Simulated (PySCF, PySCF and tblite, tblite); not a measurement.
# C₆H₁₁F: conformers and averaged spectra, part 2 of 2

PySCF and tblite. Atoms count from 0. The steps go on from the part before.

### 9 Couplings, conformer 1: B3LYP/pcJ-1+pcSseg-1

The job: settings as JSON, then the geometry in Å.

```
{"job": {"xc": "B3LYP", "basis": {"default": "pcSseg-1", "H": "pcJ-1", "F": "pcJ-1"}, "nuclei": ["H", "F", "P", "Si", "B"], "kind": "j"}, "charge": 0, "multiplicity": 1}
F     -2.350767    -1.333191    -0.394633
C     -1.236182    -0.529080    -0.529919
C      0.016383    -1.381461    -0.470981
C      1.271381    -0.517494    -0.555655
C      1.278320     0.561144     0.523160
C      0.007298     1.403581     0.470947
C     -1.242917     0.532677     0.551913
H     -1.303348    -0.042936    -1.522378
H     -0.009540    -2.130099    -1.278523
H      0.002553    -1.937417     0.482952
H      1.317556    -0.036513    -1.549634
H      2.170196    -1.149612    -0.479538
H      2.168107     1.202625     0.418804
H      1.354619     0.080880     1.515329
H      0.000994     2.148036     1.282750
H     -0.008591     1.978089    -0.473047
H     -2.159476     1.137689     0.468083
H     -1.285346     0.019399     1.528714
```

The log of the run:

```text
coarse grid: 14424 points
cycle   1  E = -334.9725377541  dE =  6.322e-01  |g| = 5.989e-01  |ddm| = 3.162e+00
cycle   2  E = -334.9278332753  dE =  4.470e-02  |g| = 8.095e-01  |ddm| = 1.133e+00
cycle   3  E = -335.0467424085  dE = -1.189e-01  |g| = 5.772e-02  |ddm| = 6.510e-01
cycle   4  E = -335.0471204438  dE = -3.780e-04  |g| = 3.358e-02  |ddm| = 5.663e-02
cycle   5  E = -335.0473341723  dE = -2.137e-04  |g| = 8.585e-03  |ddm| = 3.293e-02
cycle   6  E = -335.0473491667  dE = -1.499e-05  |g| = 1.386e-03  |ddm| = 8.938e-03
cycle   7  E = -335.0473495558  dE = -3.891e-07  |g| = 4.174e-04  |ddm| = 1.374e-03
final grid: 137944 points
cycle   8  E = -335.1096964122  dE = -8.903e-05  |g| = 6.933e-03  |ddm| = 3.313e-02
cycle   9  E = -335.1096845715  dE =  1.184e-05  |g| = 1.046e-02  |ddm| = 1.305e-02
cycle  10  E = -335.1097068230  dE = -2.225e-05  |g| = 8.026e-04  |ddm| = 8.151e-03
cycle  11  E = -335.1097069106  dE = -8.760e-08  |g| = 3.446e-04  |ddm| = 9.560e-04
cycle  12  E = -335.1097069310  dE = -2.040e-08  |g| = 6.538e-05  |ddm| = 2.996e-04
cycle  13  E = -335.1097069319  dE = -8.572e-10  |g| = 9.866e-06  |ddm| = 6.673e-05
converged SCF energy = -335.1097069319

Indirect spin-spin couplings (Hz)
  i      j    bonds     total        FC       PSO       DSO        SD
  0 F    7 H    2     56.538    51.937     8.766    -0.819    -3.346
  0 F    8 H    3      6.066     5.320     1.219    -0.042    -0.431
  0 F    9 H    3      8.825     8.260     0.877     0.134    -0.446
  0 F   10 H    4     -1.794    -1.615     0.735    -1.033     0.119
  0 F   11 H    4      4.191     4.287     1.031    -1.254     0.127
  0 F   12 H    5      4.651     5.020     0.948    -1.317     0.001
  0 F   13 H    5      0.157     0.354     0.632    -0.755    -0.075
  0 F   14 H    4      4.211     4.307     1.031    -1.255     0.127
  0 F   15 H    4     -1.798    -1.620     0.736    -1.033     0.120
  0 F   16 H    3      6.074     5.333     1.212    -0.039    -0.432
  0 F   17 H    3      8.874     8.313     0.871     0.136    -0.447
  7 H    8 H    3      5.068     5.091    -0.104     0.082         -
  7 H    9 H    3     11.570    11.998     2.181    -2.609         -
  7 H   11 H    4     -0.763    -0.559     1.177    -1.381         -
  7 H   12 H    5     -0.166     0.003     0.810    -0.979         -
  7 H   13 H    5     -0.223     0.024     1.178    -1.425         -
  7 H   14 H    4     -0.762    -0.559     1.178    -1.382         -
  7 H   16 H    3      5.075     5.097    -0.103     0.081         -
  7 H   17 H    3     11.576    12.005     2.182    -2.610         -
  8 H    9 H    2    -13.872   -13.905     1.684    -1.652         -
  8 H   10 H    3      3.896     3.938     0.050    -0.092         -
  8 H   11 H    3      3.713     3.799     0.197    -0.284         -
  8 H   12 H    4      1.196     1.408     1.439    -1.652         -
  8 H   13 H    4     -0.596    -0.378     1.216    -1.434         -
  8 H   16 H    4      2.107     2.369     1.558    -1.820         -
  8 H   17 H    4     -0.591    -0.359     1.278    -1.509         -
  9 H   10 H    3     14.894    15.268     2.182    -2.556         -
  9 H   11 H    3      4.464     4.523     0.074    -0.132         -
  9 H   12 H    4     -0.486    -0.266     1.217    -1.436         -
  9 H   15 H    5     -0.283    -0.030     1.207    -1.460         -
  9 H   16 H    4     -0.591    -0.359     1.278    -1.510         -
 10 H   11 H    2    -15.362   -15.354     1.838    -1.846         -
 10 H   12 H    3      4.227     4.283     0.084    -0.140         -
 10 H   13 H    3     14.260    14.652     2.224    -2.616         -
 10 H   14 H    4     -0.541    -0.309     1.239    -1.471         -
 10 H   15 H    4     -0.153    -0.317    -1.216     1.380         -
 10 H   17 H    5     -0.283    -0.030     1.206    -1.460         -
 11 H   12 H    3      3.018     3.122     0.266    -0.370         -
 11 H   13 H    3      4.223     4.284     0.092    -0.153         -
 11 H   14 H    4      2.074     2.290     1.467    -1.683         -
 11 H   15 H    4     -0.541    -0.309     1.239    -1.471         -
 12 H   13 H    2    -14.937   -14.923     1.870    -1.884         -
 12 H   14 H    3      3.031     3.135     0.264    -0.368         -
 12 H   15 H    3      4.223     4.278     0.085    -0.140         -
 12 H   16 H    4      1.190     1.402     1.439    -1.651         -
 12 H   17 H    4     -0.486    -0.266     1.216    -1.436         -
 13 H   14 H    3      4.216     4.277     0.092    -0.153         -
 13 H   15 H    3     14.262    14.654     2.224    -2.616         -
 13 H   16 H    4     -0.596    -0.378     1.216    -1.434         -
 14 H   15 H    2    -15.352   -15.343     1.839    -1.847         -
 14 H   16 H    3      3.715     3.802     0.198    -0.284         -
 14 H   17 H    3      4.462     4.520     0.074    -0.133         -
 15 H   16 H    3      3.895     3.938     0.050    -0.092         -
 15 H   17 H    3     14.902    15.277     2.182    -2.556         -
 16 H   17 H    2    -13.880   -13.913     1.683    -1.650         -
```

It took 59 s on 1 thread of Arm Neoverse V1, shared host; peak memory 1.1 GiB.

In short: HOMO -8.28 eV, LUMO 0.97 eV; dipole 2.03 D.

### 10 Couplings, conformer 2: B3LYP/pcJ-1+pcSseg-1

The job: settings as JSON, then the geometry in Å.

```
{"job": {"xc": "B3LYP", "basis": {"default": "pcSseg-1", "H": "pcJ-1", "F": "pcJ-1"}, "nuclei": ["H", "F", "P", "Si", "B"], "kind": "j"}, "charge": 0, "multiplicity": 1}
F     -0.324882    -1.510262    -1.558655
C     -0.411226    -1.387118    -0.177326
C     -1.432535    -0.310780     0.146394
C     -0.967814     1.062737    -0.327558
C      0.412311     1.405631     0.226181
C      1.431276     0.323708    -0.119883
C      0.968798    -1.049027     0.358301
H     -0.746828    -2.365145     0.209928
H     -1.587206    -0.304759     1.239394
H     -2.397193    -0.581532    -0.311091
H     -1.704123     1.830745    -0.042334
H     -0.927189     1.058621    -1.429733
H      0.349193     1.509195     1.325334
H      0.746494     2.382746    -0.158200
H      1.566304     0.287141    -1.213862
H      2.416035     0.563180     0.311442
H      0.923947    -1.073872     1.460961
H      1.675880    -1.834894     0.049054
```

The log of the run:

```text
coarse grid: 14424 points
cycle   1  E = -334.9705342475  dE =  6.264e-01  |g| = 6.147e-01  |ddm| = 3.168e+00
cycle   2  E = -334.9092334605  dE =  6.130e-02  |g| = 8.709e-01  |ddm| = 1.170e+00
cycle   3  E = -335.0492593249  dE = -1.400e-01  |g| = 6.745e-02  |ddm| = 7.078e-01
cycle   4  E = -335.0498236386  dE = -5.643e-04  |g| = 3.621e-02  |ddm| = 6.696e-02
cycle   5  E = -335.0500662218  dE = -2.426e-04  |g| = 8.931e-03  |ddm| = 3.423e-02
cycle   6  E = -335.0500822071  dE = -1.599e-05  |g| = 1.488e-03  |ddm| = 9.088e-03
cycle   7  E = -335.0500826811  dE = -4.740e-07  |g| = 3.824e-04  |ddm| = 1.280e-03
final grid: 137944 points
cycle   8  E = -335.1099674502  dE = -7.847e-05  |g| = 8.457e-03  |ddm| = 2.650e-02
cycle   9  E = -335.1099491759  dE =  1.827e-05  |g| = 1.297e-02  |ddm| = 1.593e-02
cycle  10  E = -335.1099824841  dE = -3.331e-05  |g| = 7.272e-04  |ddm| = 9.706e-03
cycle  11  E = -335.1099825552  dE = -7.103e-08  |g| = 3.695e-04  |ddm| = 7.938e-04
cycle  12  E = -335.1099825800  dE = -2.486e-08  |g| = 5.644e-05  |ddm| = 3.068e-04
cycle  13  E = -335.1099825807  dE = -6.386e-10  |g| = 6.853e-06  |ddm| = 6.223e-05
converged SCF energy = -335.1099825807

Indirect spin-spin couplings (Hz)
  i      j    bonds     total        FC       PSO       DSO        SD
  0 F    7 H    2     55.679    51.384     8.585    -0.793    -3.497
  0 F    8 H    3     40.376    41.952     0.521    -1.904    -0.193
  0 F    9 H    3      8.740     7.437     1.640     0.116    -0.454
  0 F   10 H    4      0.843     1.127     1.079    -1.210    -0.154
  0 F   11 H    4      0.929     1.100    -1.274     1.232    -0.128
  0 F   12 H    5      1.989     1.714     1.613    -1.220    -0.117
  0 F   14 H    4      0.999     1.180    -1.301     1.249    -0.129
  0 F   15 H    4      0.920     1.209     1.072    -1.207    -0.154
  0 F   16 H    3     40.394    41.968     0.527    -1.906    -0.195
  0 F   17 H    3      8.855     7.561     1.629     0.122    -0.457
  7 H    8 H    3      2.101     2.103    -0.139     0.136         -
  7 H    9 H    3      4.218     4.274     0.012    -0.068         -
  7 H   10 H    4      0.462     0.686     1.461    -1.685         -
  7 H   11 H    4     -0.873    -0.595     1.414    -1.693         -
  7 H   13 H    5      0.491     0.765     1.482    -1.757         -
  7 H   14 H    4     -0.874    -0.595     1.417    -1.696         -
  7 H   15 H    4      0.471     0.696     1.464    -1.689         -
  7 H   16 H    3      2.082     2.086    -0.132     0.128         -
  7 H   17 H    3      4.238     4.294     0.012    -0.068         -
  8 H    9 H    2    -15.463   -15.485     1.777    -1.756         -
  8 H   10 H    3      4.908     4.961     0.090    -0.143         -
  8 H   11 H    3     14.932    15.312     2.175    -2.554         -
  8 H   13 H    4     -0.571    -0.346     1.231    -1.456         -
  8 H   14 H    5     -0.276    -0.009     1.225    -1.493         -
  8 H   16 H    4      1.081     0.901    -1.254     1.434         -
  9 H   10 H    3      2.902     2.986     0.199    -0.283         -
  9 H   11 H    3      4.329     4.357    -0.090     0.062         -
  9 H   12 H    4     -0.595    -0.376     1.230    -1.448         -
  9 H   13 H    4      1.499     1.714     1.447    -1.662         -
  9 H   15 H    5      0.521     0.784     1.486    -1.749         -
  9 H   17 H    4      2.202     2.466     1.558    -1.821         -
 10 H   11 H    2    -14.953   -14.954     1.791    -1.790         -
 10 H   12 H    3      4.045     4.104     0.096    -0.155         -
 10 H   13 H    3      3.303     3.402     0.229    -0.329         -
 10 H   14 H    4     -0.587    -0.365     1.212    -1.434         -
 10 H   15 H    4      1.436     1.653     1.458    -1.675         -
 10 H   17 H    5      0.519     0.782     1.485    -1.748         -
 11 H   12 H    3     14.585    14.966     2.181    -2.562         -
 11 H   13 H    3      4.165     4.209     0.043    -0.087         -
 11 H   15 H    4     -0.590    -0.368     1.211    -1.432         -
 11 H   16 H    5     -0.275    -0.008     1.226    -1.493         -
 12 H   13 H    2    -14.761   -14.754     1.844    -1.851         -
 12 H   14 H    3     14.583    14.964     2.181    -2.562         -
 12 H   15 H    3      4.013     4.073     0.100    -0.159         -
 12 H   17 H    4     -0.591    -0.373     1.227    -1.446         -
 13 H   14 H    3      4.122     4.167     0.046    -0.091         -
 13 H   15 H    3      3.335     3.433     0.226    -0.325         -
 13 H   16 H    4     -0.564    -0.340     1.230    -1.454         -
 13 H   17 H    4      1.505     1.720     1.447    -1.663         -
 14 H   15 H    2    -14.943   -14.945     1.790    -1.788         -
 14 H   16 H    3     14.916    15.296     2.175    -2.555         -
 14 H   17 H    3      4.277     4.305    -0.085     0.057         -
 15 H   16 H    3      4.842     4.897     0.097    -0.151         -
 15 H   17 H    3      2.943     3.026     0.195    -0.278         -
 16 H   17 H    2    -15.417   -15.439     1.779    -1.758         -
```

Run time: 79 s. Hardware: 1 thread of Arm Neoverse V1, shared host; peak memory 1.1 GiB.

In short: HOMO -8.28 eV, LUMO 0.94 eV; dipole 1.69 D.

### 11 Averages: properties at PBE0/pcSseg-1

The job: settings as JSON, then the geometry in Å.

```
{"job": {"study": "conf", "smiles": "FC1CCCCC1", "search": {"seed": 1971, "n_embed": 90, "ff_keep": 14, "window": 4.0, "nmax": 7, "temps": [220, 260, 298.15, 340, 380], "t_ref": 298.15, "order": 0.0005, "geom": true}, "level": {"nmr": {"xc": "PBE0", "basis": "pcSseg-1"}, "sp": {"xc": "PBE0", "basis": "def2-TZVP"}, "j": {"xc": "B3LYP", "basis": {"default": "pcSseg-1", "H": "pcJ-1", "F": "pcJ-1"}, "nuclei": ["H", "F", "P", "Si", "B"], "top": 4}}, "kind": "conf"}, "charge": 0, "multiplicity": 1}
F     -2.350767    -1.333191    -0.394633
C     -1.236182    -0.529080    -0.529919
C      0.016383    -1.381461    -0.470981
C      1.271381    -0.517494    -0.555655
C      1.278320     0.561144     0.523160
C      0.007298     1.403581     0.470947
C     -1.242917     0.532677     0.551913
H     -1.303348    -0.042936    -1.522378
H     -0.009540    -2.130099    -1.278523
H      0.002553    -1.937417     0.482952
H      1.317556    -0.036513    -1.549634
H      2.170196    -1.149612    -0.479538
H      2.168107     1.202625     0.418804
H      1.354619     0.080880     1.515329
H      0.000994     2.148036     1.282750
H     -0.008591     1.978089    -0.473047
H     -2.159476     1.137689     0.468083
H     -1.285346     0.019399     1.528714
```

The log of the run:

```text
conformer  sym    E(xTB)   E(DFT)   G(298.15 K)  weight  dipole/D
    1     Cs      0.000    0.000    0.000   0.6308    2.035
    2     Cs      0.749    0.303    0.317   0.3692    1.682

mean shielding (ppm) by class
class atoms           220 K      260 K   298.15 K      340 K      380 K
  0 F  0            375.622    376.056     376.36    376.612    376.798
  1 C  1             94.135     94.214     94.269     94.315     94.349
  2 C  2,6          149.606    149.655    149.689    149.718    149.739
  3 C  3,5          159.376     159.47    159.536    159.591    159.632
  4 C  4            156.867    156.848    156.835    156.824    156.816
  5 H  7              26.99      26.98     26.972     26.966     26.961
  6 H  8,16           29.58       29.6     29.614     29.625     29.634
  7 H  9,17          29.826      29.81     29.798     29.789     29.782
  8 H  10,15         30.086     30.081     30.078     30.075     30.073
  9 H  11,14         29.588     29.586     29.584     29.583     29.582
 10 H  12            29.943     29.951     29.956      29.96     29.963
 11 H  13            30.087     30.073     30.063     30.054     30.048
```

The search (ETKDG and KDG, MMFF94s, GFN2-xTB) embedded 90 structures, kept 5 distinct ones after the force field and 5 after xTB; 2 were carried on (window 4.0 kcal/mol at the search's own energies). Energies: PBE0/def2-TZVP with D3(BJ).

The conformers at 298 K:

| no. | group | mirror pair | ΔE xTB | ΔE DFT | ΔG | weight (%) | μ (D) | A, B, C (GHz) |
| --- | --- | --- | --- | --- | --- | --- | --- | --- |
| 1 | Cs | no | 0.00 | 0.00 | 0.00 | 63.1 | 2.04 | 4.34, 2.20, 1.60 |
| 2 | Cs | no | 0.75 | 0.30 | 0.32 | 36.9 | 1.68 | 3.57, 2.67, 2.01 |

Energies in kcal/mol. ΔG holds xTB vibrations and rotation, symmetry numbers and mirror pairs.

Weights (%) by temperature:

| no. | 220 K | 260 K | 298 K | 340 K | 380 K |
| --- | --- | --- | --- | --- | --- |
| 1 | 67.0 | 64.7 | 63.1 | 61.7 | 60.7 |
| 2 | 33.0 | 35.3 | 36.9 | 38.3 | 39.3 |

Other ways of weighting, at the same temperature:

| scheme | 1 | 2 | mean μ (D) |
| --- | --- | --- | --- |
| DFT free energy | 63 | 37 | 1.91 |
| DFT energy, symmetry counted | 62 | 38 | 1.90 |
| DFT energy alone | 62 | 38 | 1.90 |
| xTB energy, symmetry counted | 78 | 22 | 1.96 |
| xTB free energy | 78 | 22 | 1.96 |
| lowest conformer only | 100 | 0 | 2.04 |
| equal weights | 50 | 50 | 1.86 |
| conformers found from three starts alone | 100 | 0 | 2.04 |

Shifts against references run at the same level (¹³C TMS 184.4, ¹H TMS 31.27, ¹⁹F CFCl3 177.2 ppm of shielding), by class of atoms, at 298 K:

| atoms | environment | no. 1 | no. 2 | average |
| --- | --- | --- | --- | --- |
| C1 | sp3 CH bonded to F | 91.4 | 88.0 | 90.1 |
| C2, C6 | sp3 CH2 in a ring | 35.5 | 33.4 | 34.7 |
| C4 | sp3 CH2 in a ring | 27.3 | 28.1 | 27.6 |
| C3, C5 | sp3 CH2 in a ring | 26.4 | 22.3 | 24.9 |
| H7 | hydrogen on an sp3 CH bonded to F | 4.12 | 4.59 | 4.29 |
| H11, H14 | hydrogen on an sp3 CH2 in a ring | 1.64 | 1.75 | 1.68 |
| H8, H16 | hydrogen on an sp3 CH2 in a ring | 1.97 | 1.11 | 1.65 |
| H9, H17 | hydrogen on an sp3 CH2 in a ring | 1.21 | 1.90 | 1.47 |
| H12 | hydrogen on an sp3 CH2 in a ring | 1.43 | 1.11 | 1.31 |
| H13 | hydrogen on an sp3 CH2 in a ring | 0.98 | 1.59 | 1.20 |
| H10, H15 | hydrogen on an sp3 CH2 in a ring | 1.11 | 1.32 | 1.19 |
| F0 | fluorine on an sp3 carbon | -192.2 | -210.9 | -199.1 |

Couplings (Hz, B3LYP/pcJ-1+pcSseg-1; one pair named for each class), from conformers that hold 100 % of the weight:

| pair | bonds | no. 1 | no. 2 | average |
| --- | --- | --- | --- | --- |
| F0–H7 | 2 | 56.5 | 55.7 | 56.2 |
| H10–H11 | 2 | -15.4 | -14.9 | -15.2 |
| H12–H13 | 2 | -14.9 | -14.8 | -14.9 |
| H8–H9 | 2 | -13.9 | -15.4 | -14.4 |
| F0–H8 | 3 | 6.1 | 40.4 | 18.7 |
| H9–H10 | 3 | 14.9 | 2.9 | 10.5 |
| H10–H13 | 3 | 14.3 | 3.3 | 10.2 |
| H7–H9 | 3 | 11.6 | 4.2 | 8.9 |
| F0–H9 | 3 | 8.8 | 8.8 | 8.8 |
| H8–H11 | 3 | 3.7 | 14.9 | 7.8 |
| H11–H12 | 3 | 3.0 | 14.6 | 7.3 |
| H9–H11 | 3 | 4.5 | 4.3 | 4.4 |
| F0–H11 | 4 | 4.2 | 1.0 | 3.0 |
| H8–H16 | 4 | 2.1 | 1.1 | 1.7 |
| H11–H14 | 4 | 2.1 | 0.0 | 1.3 |
| F0–H10 | 4 | -1.8 | 0.9 | -0.8 |
| H9–H17 | 4 | 0.0 | 2.2 | 0.8 |
| H7–H11 | 4 | -0.8 | -0.9 | -0.8 |
| H8–H12 | 4 | 1.2 | 0.0 | 0.8 |
| H8–H13 | 4 | -0.6 | -0.6 | -0.6 |

Effective distances for nuclear Overhauser effects, ⟨r⁻⁶⟩^(−1/6) over all pairs of two classes (Å): H12···H13 1.77; H10···H11 1.98; H8···H9 1.99; H7···H8 2.46; H10···H12 2.48; H11···H13 2.48; H11···H12 2.65; H7···H9 2.74.

### 12 Summary of results

What follows sums up all 2 parts.

| quantity | value |
| --- | --- |
| conformers | 2; the first in weight is no. 1 (Cs), 63 % at 298 K |
| root-mean-square dipole | 1.91 D |
| averaged ¹³C shifts (PBE0/pcSseg-1) | 90.1, 34.7, 27.6, 24.9 ppm |
| averaged ¹H shifts (PBE0/pcSseg-1) | 4.29, 1.68, 1.65, 1.47, 1.31, 1.20, 1.19 ppm |
| averaged ¹⁹F shifts (PBE0/pcSseg-1) | -199.1 ppm |

**Reading.** Conformer 1 leads with 63 % at 298 K, and its share goes from 67 % at 220 K to 61 % at 380 K. Among conformers over 5 %, H8, H16 differ by 0.86 ppm, while the average moves by 0.05 ppm from 220 to 380 K. Among vicinal couplings, F0–H8 differs most between the conformers listed (6.1 for no. 1, 40.4 for no. 2; average 18.7 Hz).
